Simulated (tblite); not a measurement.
# C5H9BClN: the cost of one run

Programs: tblite 0.8.0 and PySCF 2.14.0, with density-fitted response routines of our own. Each step states its level of theory. These are calculated values for one molecule in the gas phase, unless marked as measured. Atoms count from 0, in the outputs and in this text.

**1. The starting structure**

17 atoms, charge 0, multiplicity 1; geometry from: force field or distance geometry start.

Bonds of the start (Å): C0–C1 1.52, C1–C2 1.43, C2–N3 1.14, N3–B4 1.54, B4–C5 1.62, C5–C6 1.52, C6–Cl7 1.78, B4–C1 1.66, C0–H8 1.11, C0–H9 1.12, C0–H10 1.10, C1–H11 1.11, B4–H12 1.20, C5–H13 1.12, C5–H14 1.10, C6–H15 1.11, C6–H16 1.12.

**2. Geometry optimisation with GFN2-xTB**

The job: settings as JSON, then the geometry in Å.

```
{"job": {"kind": "relax", "xc": "GFN2-xTB", "basis": "xTB"}, "charge": 0, "multiplicity": 1}
C     -2.269600     0.142400    -2.611300
C     -1.758300     0.990800    -1.454700
C     -0.618600     1.786200    -1.803900
N      0.410100     1.595400    -1.363700
B     -0.398100     0.505000    -0.642200
C      0.171000    -0.980100    -0.975300
C     -0.602800    -2.051500    -0.221500
Cl     0.064000    -3.660100    -0.591900
H     -2.794600    -0.754200    -2.216000
H     -3.015600     0.745400    -3.183200
H     -1.477600    -0.176900    -3.309400
H     -2.508300     1.527300    -0.833000
H     -0.463500     0.712900     0.542300
H      1.242800    -1.014300    -0.652700
H      0.147800    -1.177400    -2.059900
H     -1.677300    -2.036500    -0.495500
H     -0.523000    -1.886400     0.881500
```

Command:

```console
$ OMP_NUM_THREADS=1 python probes_run.py task.json out
```

The driver reads the jobs from task.json and runs them one after another.

**Question.** How long does this first job take on 1 thread of Arm Neoverse N1, shared host?

About 2 s.
